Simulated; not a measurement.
What does this script print? It uses the Python package of the program (0.2.0).

`run_bde.py`
```python
'''X-H bond energies of C2H5FS2 without relaxation.'''

import dft as az


def total_energy(molecule, charge=0, unpaired=0):
    calc = molecule.calculation().basis(gaussian='def2-SVPD').functional('CAM-B3LYP')
    if charge:
        calc = calc.charge(charge)
    if unpaired:
        calc = calc.spin('collinear', total=unpaired)
    return calc.run(threads=1).report['free_energy_ev']

GEOMETRY = '''
C    -0.56290   -0.02240    1.13320
C     0.16800   -0.76750    0.08680
F     1.45640   -0.43500    0.17510
S    -0.33070   -0.45410   -1.61930
S     0.16270    1.47250   -1.99270
H    -0.46320    1.11710    1.00960
H    -1.65560   -0.19650    1.08010
H    -0.21540   -0.21700    2.11800
H     0.08820   -1.81870    0.33410
H     1.43570    1.27050   -2.32200
'''

def without(molecule, index):
    rest = az.Crystal.molecule()
    for i, site in enumerate(molecule.cartesian_sites):
        if i != index:
            rest = rest.atom(site.symbol, site.position_ang)
    return rest

geometry = az.Crystal.molecule()
for line in GEOMETRY.strip().splitlines():
    symbol, *xyz = line.split()
    geometry = geometry.atom(symbol, [float(v) for v in xyz])

whole = total_energy(geometry, 0)
hydrogen = total_energy(az.Crystal.molecule().atom('H', (0, 0, 0)), 0, 1)
print(f'E(molecule) = {whole:.5f} eV, E(H) = {hydrogen:.5f} eV')
for index in [7, 8, 9]:
    radical = total_energy(without(geometry, index), 0, 1)
    print(f'H{index}: homolysis {(radical + hydrogen - whole):.3f} eV')
    anion = total_energy(without(geometry, index), -1)
    print(f'H{index}: loss of a proton {(anion - whole):.3f} eV')
```

```console
$ python run_bde.py
E(molecule) = -26531.67086 eV, E(H) = -13.54842 eV
H7: homolysis 4.963 eV
H7: loss of a proton 17.539 eV
H8: homolysis 4.490 eV
H8: loss of a proton 16.699 eV
H9: homolysis 3.280 eV
H9: loss of a proton 14.875 eV
```

Reading the output:
- Total energies depend on the basis set; only differences at equal settings carry meaning.
- The geometry is a force-field or estimated start, not a minimum of this method, and the basis set is short of its limit. All parts are taken at fixed geometry, without zero-point energy.
- Timing: 120 s on 1 thread of Arm Neoverse V1, on a shared host, peak memory 0.67 GiB.
